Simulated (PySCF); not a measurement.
# C5H10O3: excited states, first hyperpolarisability

Wanted: excited states, first hyperpolarisability for C5H10O3 (`COC(=O)[C@H](C)OC`).

Programs: PySCF 2.14.0, with routines of our own; each step states its level. All values are computed. Atoms count from 0.

## (1) The starting structure

18 atoms, charge 0, multiplicity 1; geometry from: GFN2-xTB.

## (2) Geometry optimisation at PBE0-D3(BJ)/def2-SVP

Job settings and geometry (Å):

```
{"job": {"xc": "PBE0", "basis": "def2-SVP", "d3": "d3bj", "grid": 2, "kind": "geom"}, "charge": 0, "multiplicity": 1}
C      2.827749     0.406084     0.313015
O      1.491990     0.102362     0.698250
C      0.585057     0.081066    -0.287597
O      0.841545     0.326363    -1.434113
C     -0.786420    -0.305430     0.268325
C     -0.769254    -1.787138     0.646602
O     -1.821451    -0.112098    -0.660203
C     -2.082577     1.233640    -0.981769
H      3.432987     0.299391     1.209388
H      3.163553    -0.283377    -0.464014
H      2.888997     1.426238    -0.071400
H     -0.958134     0.308116     1.170635
H     -0.590687    -2.383763    -0.243761
H      0.008910    -1.976769     1.379704
H     -1.735975    -2.061553     1.059104
H     -2.302375     1.818299    -0.078835
H     -2.957779     1.221654    -1.628152
H     -1.244896     1.693234    -1.513502
```

Run with:

```console
$ OMP_NUM_THREADS=1 python excited_run.py task.json out
```

One launch serves the whole session: the jobs run in the order shown.

The log of the run:

```text
step   0  E = -421.44092072  max force = 0.014306
step   1  E = -421.44133245  max force = 0.004420
step   2  E = -421.44163403  max force = 0.001458
step   3  E = -421.44179030  max force = 0.001197
step   4  E = -421.44190596  max force = 0.003819
step   5  E = -421.44199103  max force = 0.003526
step   6  E = -421.44207509  max force = 0.000840
step   7  E = -421.44208517  max force = 0.000397
optimisation converged
```

It took 1.7 min on 1 thread of Intel Xeon Platinum 8488C, shared host; peak memory 0.76 GiB.

The steps of the relaxation:

```
step  energy from step 0 (eV)  largest force component (eV/Å)
   0                   0.0000                          0.7356
   1                  -0.0112                          0.2273
   2                  -0.0194                          0.0750
   3                  -0.0237                          0.0616
   4                  -0.0268                          0.1964
   5                  -0.0291                          0.1813
   6                  -0.0314                          0.0432
   7                  -0.0317                          0.0204
```

Close pairs (by a distance rule), those that changed most:

```
  bond  before (Å)  after (Å)  change (Å)
 C4–O6       1.404      1.389      -0.015
C5–H12       1.087      1.100      +0.013
C5–H14       1.086      1.099      +0.012
C5–H13       1.086      1.098      +0.012
C7–H16       1.088      1.099      +0.010
C7–H15       1.098      1.108      +0.010
 C4–C5       1.529      1.519      -0.010
C7–H17       1.093      1.103      +0.010
```

The final coordinates are the input of the step that follows.

| at the end point | value |
| --- | --- |
| point group (found at 0.08 Å tolerance) | C1 |
| rotational constants (GHz, main isotopes) | 3.403, 1.424, 1.124 |
| dipole moment (D) | 2.31 |

## (3) Excited states: TDA CAM-B3LYP/def2-TZVP

Job settings and geometry (Å):

```
{"job": {"kind": "states", "xc": "CAM-B3LYP", "basis": "def2-TZVP", "tda": true, "soc": true, "nstates": 6, "ntriplets": 5, "nquad": 4}, "charge": 0, "multiplicity": 1}
C      2.780971     0.475783     0.733542
O      1.417137     0.130434     0.903940
C      0.670405     0.128894    -0.207204
O      1.094554     0.409822    -1.294870
C     -0.766467    -0.273776     0.112454
C     -0.822496    -1.700594     0.631359
O     -1.586308    -0.184790    -1.004898
C     -1.888295     1.117611    -1.418144
H      3.240295     0.421161     1.727276
H      3.279052    -0.222455     0.044854
H      2.878887     1.492281     0.324421
H     -1.109942     0.416533     0.913451
H     -0.491275    -2.393707    -0.155673
H     -0.179582    -1.820549     1.512856
H     -1.858191    -1.951404     0.898257
H     -2.383873     1.693430    -0.611152
H     -2.583560     1.038371    -2.264950
H     -0.991969     1.667617    -1.750947
```

Method: TDA CAM-B3LYP/def2-TZVP excited states, vertical, gas phase, spin-orbit mean-field couplings.

The log of the run:

```text
coarse grid: 14888 points
cycle   1  E = -421.9881832650  dE =  1.313e+00  |g| = 1.105e+00  |ddm| = 3.074e+00
cycle   2  E = -421.7310982029  dE =  2.571e-01  |g| = 1.682e+00  |ddm| = 1.712e+00
cycle   3  E = -422.2013526723  dE = -4.703e-01  |g| = 1.939e-01  |ddm| = 1.088e+00
cycle   4  E = -422.2064035491  dE = -5.051e-03  |g| = 1.004e-01  |ddm| = 1.608e-01
cycle   5  E = -422.2080173256  dE = -1.614e-03  |g| = 1.344e-02  |ddm| = 6.085e-02
cycle   6  E = -422.2080539807  dE = -3.666e-05  |g| = 4.634e-03  |ddm| = 1.260e-02
cycle   7  E = -422.2080591153  dE = -5.135e-06  |g| = 9.836e-04  |ddm| = 4.735e-03
final grid: 143384 points
cycle   8  E = -422.2047378110  dE = -6.414e-05  |g| = 5.193e-03  |ddm| = 4.993e-02
cycle   9  E = -422.2047378759  dE = -6.494e-08  |g| = 5.346e-03  |ddm| = 6.842e-03
cycle  10  E = -422.2047430959  dE = -5.220e-06  |g| = 8.049e-04  |ddm| = 2.835e-03
cycle  11  E = -422.2047431877  dE = -9.181e-08  |g| = 3.109e-04  |ddm| = 6.344e-04
cycle  12  E = -422.2047432035  dE = -1.577e-08  |g| = 1.211e-04  |ddm| = 2.930e-04
cycle  13  E = -422.2047432061  dE = -2.563e-09  |g| = 2.354e-05  |ddm| = 8.575e-05
cycle  14  E = -422.2047432062  dE = -1.246e-10  |g| = 6.769e-06  |ddm| = 3.021e-05
converged SCF energy = -422.2047432062

Singlet excitations
state   eV       nm        f     d(h-e)  d(exc)  Lambda  PR(NTO)  |dmu|/D   mu/D   main configurations
  1   5.8537   211.8   0.00321   0.542   2.162   0.444   1.008    1.192    1.591   H->L 0.55, H-1->L 0.32
  2   7.1966   172.3   0.01138   1.498   2.863   0.449   1.061    5.264    4.347   H-1->L 0.51, H->L 0.41
  3   7.7737   159.5   0.02466   0.926   3.174   0.367   1.134    2.657    0.660   H->L+1 0.76, H->L+2 0.11
  4   8.3350   148.8   0.03976   0.289   2.733   0.479   2.060    0.840    2.547   H-2->L 0.51, H-1->L+1 0.13
  5   8.5595   144.8   0.06069   1.072   3.048   0.381   2.134                     H-3->L 0.57, H-1->L+1 0.18, H->L+2 0.11
  6   8.6597   143.2   0.08929   0.398   2.922   0.432   2.179                     H-2->L 0.28, H-3->L 0.25, H-1->L+1 0.24

Triplet excitations (Tamm-Dancoff)
state   eV     d(h-e)  d(exc)  Lambda  PR(NTO)   main configurations
  1   5.3008   0.526   2.120   0.443   1.008   H->L 0.53, H-1->L 0.32
  2   6.2103   0.480   2.067   0.524   1.011   H-2->L 0.61, H-1->L 0.08
  3   6.9668   1.298   2.747   0.464   1.089   H-1->L 0.40, H->L 0.38, H-2->L 0.09
  4   7.5408   0.783   2.982   0.367   1.166   H->L+1 0.66, H->L+2 0.13
  5   8.0462   0.464   2.640   0.432   1.106   H-3->L 0.56, H-5->L 0.12
S1 - T1 = 0.5530 eV

Spin-orbit couplings |<S|Hso|T>| (cm-1)
             T1       T2       T3       T4       T5
S0       57.994    5.343   24.579    6.100   11.006
S1        0.675   34.493   15.780    6.176   19.282
S2       13.538   17.730    5.008    3.323   25.560
S3        4.510    3.146    1.339    1.136    2.113
S4       22.195    5.815    7.579    4.817    5.101
S5        9.983    3.643   27.219    5.401    3.523
S6       14.717    2.781   30.545    4.182   10.286
T1 sublevels (cm-1): 0.000 0.002 0.213   radiative rates (1/s): 3.8 108 557
```

Wall time 87 s (1 thread of Intel Xeon Platinum 8488C, shared host); peak memory 1.3 GiB.

In short:

| quantity | value |
| --- | --- |
| S1 less T1 | 0.55 eV |

## (4) Excited states: TDDFT CAM-B3LYP/aug-cc-pVDZ

The job, as its differences from that of step 3:

```diff
@@ -1,2 +1,2 @@
-{"job": {"kind": "states", "xc": "CAM-B3LYP", "basis": "def2-TZVP", "tda": true, "soc": true, "nstates": 6, "ntriplets": 5, "nquad": 4}, "charge": 0, "multiplicity": 1}
+{"job": {"kind": "states", "xc": "CAM-B3LYP", "basis": "aug-cc-pVDZ", "tpa": true, "nstates": 8, "nquad": 6, "ntriplets": 0}, "charge": 0, "multiplicity": 1}
 C      2.780971     0.475783     0.733542
```

Level: TDDFT CAM-B3LYP/aug-cc-pVDZ excited states, vertical, gas phase, two-photon moments by quadratic response.

The log of the run:

```text
coarse grid: 14888 points
cycle   1  E = -421.8548211415  dE =  1.357e+00  |g| = 1.039e+00  |ddm| = 1.050e+01
cycle   2  E = -421.6164548504  dE =  2.384e-01  |g| = 1.583e+00  |ddm| = 3.843e+00
cycle   3  E = -422.0580006747  dE = -4.415e-01  |g| = 1.817e-01  |ddm| = 2.359e+00
cycle   4  E = -422.0628396141  dE = -4.839e-03  |g| = 8.916e-02  |ddm| = 3.271e-01
cycle   5  E = -422.0642299490  dE = -1.390e-03  |g| = 1.199e-02  |ddm| = 1.209e-01
cycle   6  E = -422.0642611133  dE = -3.116e-05  |g| = 4.203e-03  |ddm| = 3.823e-02
cycle   7  E = -422.0642656440  dE = -4.531e-06  |g| = 8.576e-04  |ddm| = 1.154e-02
final grid: 143384 points
cycle   8  E = -422.0822032249  dE = -2.711e-05  |g| = 3.851e-03  |ddm| = 1.403e-01
cycle   9  E = -422.0822039214  dE = -6.965e-07  |g| = 3.621e-03  |ddm| = 2.179e-02
cycle  10  E = -422.0822067346  dE = -2.813e-06  |g| = 5.630e-04  |ddm| = 7.595e-03
cycle  11  E = -422.0822067868  dE = -5.213e-08  |g| = 1.944e-04  |ddm| = 1.135e-03
cycle  12  E = -422.0822067933  dE = -6.559e-09  |g| = 8.352e-05  |ddm| = 5.796e-04
cycle  13  E = -422.0822067947  dE = -1.350e-09  |g| = 1.898e-05  |ddm| = 1.334e-04
cycle  14  E = -422.0822067948  dE = -8.242e-11  |g| = 5.720e-06  |ddm| = 4.390e-05
converged SCF energy = -422.0822067948

Singlet excitations
state   eV       nm        f     d(h-e)  d(exc)  Lambda  PR(NTO)  |dmu|/D   mu/D   delta(TPA)   sigma/GM   main configurations
  1   5.7758   214.7   0.00236   0.564   2.254   0.298   1.017    1.311    1.530        0.76      0.009   H->L+7 0.33, H-1->L+7 0.20
  2   6.7509   183.7   0.02011   1.334   3.919   0.222   1.266    5.031    3.595       53.27      0.889   H->L 0.58, H->L+1 0.15
  3   7.1414   173.6   0.00099   1.445   3.503   0.253   1.694    5.143    4.281        5.37      0.100   H-1->L+7 0.18, H->L+2 0.12, H->L+7 0.12
  4   7.3625   168.4   0.00416   0.642   4.570   0.207   1.467    1.601    1.660       61.21      1.216   H->L+1 0.30, H->L+2 0.28, H->L 0.09
  5   7.4971   165.4   0.01331   0.677   4.401   0.204   1.181    3.495    4.999        1.49      0.031   H->L+2 0.34, H->L+3 0.23
  6   7.5819   163.5   0.01194   0.543   4.477   0.210   1.203    1.823    2.625       45.72      0.963   H->L+3 0.59, H->L+7 0.15
  7   7.8457   158.0   0.00528   1.259   4.503   0.215   1.500                                            H-1->L 0.38, H-2->L 0.24, H->L+1 0.12
  8   7.9979   155.0   0.00010   1.023   4.621   0.217   1.410                                            H->L+5 0.35, H->L+8 0.10, H->L+12 0.08
```

It took 91 s on 1 thread of Intel Xeon Platinum 8488C, shared host; peak memory 1.2 GiB.

## (5) First hyperpolarisability: quadratic response CAM-B3LYP/aug-cc-pVDZ

The job, as its differences from that of step 4:

```diff
@@ -1,2 +1,2 @@
-{"job": {"kind": "states", "xc": "CAM-B3LYP", "basis": "aug-cc-pVDZ", "tpa": true, "nstates": 8, "nquad": 6, "ntriplets": 0}, "charge": 0, "multiplicity": 1}
+{"job": {"kind": "beta", "xc": "CAM-B3LYP", "basis": "aug-cc-pVDZ"}, "charge": 0, "multiplicity": 1}
 C      2.780971     0.475783     0.733542
```

Level: quadratic response CAM-B3LYP/aug-cc-pVDZ first hyperpolarisability, Taylor convention, gas phase.

The log of the run:

```text
coarse grid: 14888 points
cycle   1  E = -421.8548211415  dE =  1.357e+00  |g| = 1.039e+00  |ddm| = 1.050e+01
cycle   2  E = -421.6164548504  dE =  2.384e-01  |g| = 1.583e+00  |ddm| = 3.843e+00
cycle   3  E = -422.0580006747  dE = -4.415e-01  |g| = 1.817e-01  |ddm| = 2.359e+00
cycle   4  E = -422.0628396141  dE = -4.839e-03  |g| = 8.916e-02  |ddm| = 3.271e-01
cycle   5  E = -422.0642299490  dE = -1.390e-03  |g| = 1.199e-02  |ddm| = 1.209e-01
cycle   6  E = -422.0642611133  dE = -3.116e-05  |g| = 4.203e-03  |ddm| = 3.823e-02
cycle   7  E = -422.0642656440  dE = -4.531e-06  |g| = 8.576e-04  |ddm| = 1.154e-02
final grid: 143384 points
cycle   8  E = -422.0822032249  dE = -2.711e-05  |g| = 3.851e-03  |ddm| = 1.403e-01
cycle   9  E = -422.0822039214  dE = -6.965e-07  |g| = 3.621e-03  |ddm| = 2.179e-02
cycle  10  E = -422.0822067346  dE = -2.813e-06  |g| = 5.630e-04  |ddm| = 7.595e-03
cycle  11  E = -422.0822067868  dE = -5.213e-08  |g| = 1.944e-04  |ddm| = 1.135e-03
cycle  12  E = -422.0822067933  dE = -6.558e-09  |g| = 8.352e-05  |ddm| = 5.796e-04
cycle  13  E = -422.0822067947  dE = -1.350e-09  |g| = 1.898e-05  |ddm| = 1.334e-04
cycle  14  E = -422.0822067948  dE = -8.231e-11  |g| = 5.720e-06  |ddm| = 4.390e-05
converged SCF energy = -422.0822067948

Lowest singlets (eV, f): 5.7758 0.0024  6.7509 0.0201  7.1414 0.0010

First hyperpolarisability (au)
process     nm      |vector|   parallel      HRS      DR
static         -       88.40     -40.58      35.75   5.434
shg       1907.0       91.25     -41.77       36.9   5.437
eope      1907.0       89.33     -40.97          -       -
shg       1064.0       98.28     -44.67      39.75   5.446
eope      1064.0       91.46     -41.86          -       -
```

Wall time 68 s (1 thread of Intel Xeon Platinum 8488C, shared host); peak memory 1.2 GiB.

## (6) Excited states: TDA CAM-B3LYP/def2-TZVP in dichloromethane

The job, as its differences from that of step 5:

```diff
@@ -1,2 +1,2 @@
-{"job": {"kind": "beta", "xc": "CAM-B3LYP", "basis": "aug-cc-pVDZ"}, "charge": 0, "multiplicity": 1}
+{"job": {"kind": "states", "xc": "CAM-B3LYP", "basis": "def2-TZVP", "tda": true, "soc": true, "nstates": 6, "ntriplets": 5, "nquad": 4, "solvent": "dichloromethane"}, "charge": 0, "multiplicity": 1}
 C      2.780971     0.475783     0.733542
```

Method: TDA CAM-B3LYP/def2-TZVP excited states, vertical, IEF-PCM dichloromethane (non-equilibrium response), spin-orbit mean-field couplings.

The log of the run:

```text
coarse grid: 14888 points
cycle   1  E = -422.0091021119  dE =  1.292e+00  |g| = 1.084e+00  |ddm| = 3.071e+00
cycle   2  E = -421.8102449693  dE =  1.989e-01  |g| = 1.566e+00  |ddm| = 1.450e+00
cycle   3  E = -422.2133702336  dE = -4.031e-01  |g| = 1.458e-01  |ddm| = 8.817e-01
cycle   4  E = -422.2158562305  dE = -2.486e-03  |g| = 8.953e-02  |ddm| = 1.195e-01
cycle   5  E = -422.2171323153  dE = -1.276e-03  |g| = 1.200e-02  |ddm| = 5.258e-02
cycle   6  E = -422.2171605901  dE = -2.827e-05  |g| = 4.046e-03  |ddm| = 1.045e-02
cycle   7  E = -422.2171645252  dE = -3.935e-06  |g| = 8.331e-04  |ddm| = 3.729e-03
final grid: 143384 points
cycle   8  E = -422.2138090685  dE = -6.451e-05  |g| = 5.151e-03  |ddm| = 4.969e-02
cycle   9  E = -422.2138093642  dE = -2.956e-07  |g| = 5.193e-03  |ddm| = 6.675e-03
cycle  10  E = -422.2138142810  dE = -4.917e-06  |g| = 7.497e-04  |ddm| = 2.676e-03
cycle  11  E = -422.2138143612  dE = -8.025e-08  |g| = 2.656e-04  |ddm| = 5.953e-04
cycle  12  E = -422.2138143747  dE = -1.343e-08  |g| = 6.551e-05  |ddm| = 2.641e-04
cycle  13  E = -422.2138143754  dE = -7.478e-10  |g| = 2.648e-05  |ddm| = 5.724e-05
converged SCF energy = -422.2138143754

Singlet excitations
state   eV       nm        f     d(h-e)  d(exc)  Lambda  PR(NTO)  |dmu|/D   mu/D   main configurations
  1   5.9541   208.2   0.00412   0.522   2.181   0.450   1.008    1.350    2.116   H->L 0.57, H-1->L 0.33
  2   7.2532   170.9   0.01333   1.505   2.830   0.457   1.042    5.809    4.994   H-1->L 0.52, H->L 0.40
  3   7.9452   156.0   0.03015   0.738   3.121   0.375   1.100    2.268    1.100   H->L+1 0.79
  4   8.2781   149.8   0.11846   0.741   2.572   0.525   1.226    2.438    4.893   H-2->L 0.74
  5   8.6003   144.2   0.06524   1.261   2.879   0.403   1.203                     H-3->L 0.80
  6   8.7831   141.2   0.07777   0.450   3.039   0.395   2.317                     H-1->L+1 0.48, H->L+2 0.17

Triplet excitations (Tamm-Dancoff)
state   eV     d(h-e)  d(exc)  Lambda  PR(NTO)   main configurations
  1   5.4166   0.505   2.140   0.450   1.008   H->L 0.55, H-1->L 0.33
  2   6.2743   0.514   2.091   0.517   1.010   H-2->L 0.59, H-1->L 0.13
  3   7.0340   1.322   2.712   0.472   1.056   H-1->L 0.38, H->L 0.36, H-2->L 0.13
  4   7.7067   0.592   2.925   0.377   1.129   H->L+1 0.68
  5   7.9769   0.430   2.567   0.444   1.051   H-3->L 0.51, H-5->L 0.12, H-2->L 0.11
S1 - T1 = 0.5374 eV

Spin-orbit couplings |<S|Hso|T>| (cm-1)
             T1       T2       T3       T4       T5
S0       56.559    6.343   26.031    4.291    9.092
S1        1.038   32.146   16.376    5.036   21.550
S2       14.520   18.303    5.401    3.618   23.081
S3        3.848    2.278    1.306    0.880    1.895
S4       22.734    6.733    8.331    3.742    6.523
S5       11.302    4.054   38.206    2.977   10.673
S6        9.830    2.239   10.619    6.337   10.181
T1 sublevels (cm-1): 0.000 0.007 0.202   radiative rates (1/s): 1.48 159 559
```

Run time: 1.7 min. Hardware: 1 thread of Intel Xeon Platinum 8488C, shared host; peak memory 1.4 GiB.

From this job:

```csv
quantity,value
S1 less T1,0.54 eV
```

## (7) Summary of results

```
                                                       quantity                                             value
                                                    point group                                                C1
                           rotational constants (main isotopes)                              3.40, 1.42, 1.12 GHz
                   S1 less T1 (step 3, TDA CAM-B3LYP/def2-TZVP)                                           0.55 eV
    β vector (step 5, quadratic response CAM-B3LYP/aug-cc-pVDZ)  static 88, SHG 1907.0 nm 91, SHG 1064.0 nm 98 au
S1 less T1 (step 6, TDA CAM-B3LYP/def2-TZVP in dichloromethane)                                           0.54 eV
```

Over 7 steps the energy fell by 0.032 eV; of the close pairs, C4–O6 changed most, 1.404 to 1.389 Å. No frequency check was run at this level, so the end point may be a saddle. In step 3, the number of triplets below S1 is 1, and the largest singlet-triplet spin-orbit coupling is S0–T1, 57.99 cm⁻¹. β grows from 88 au (static) to 98 au for doubling at 1064.0 nm: normal dispersion, which grows as twice the photon energy moves toward the bright states. In step 6, the number of triplets below S1 is 1, and the largest singlet-triplet spin-orbit coupling is S0–T1, 56.56 cm⁻¹.
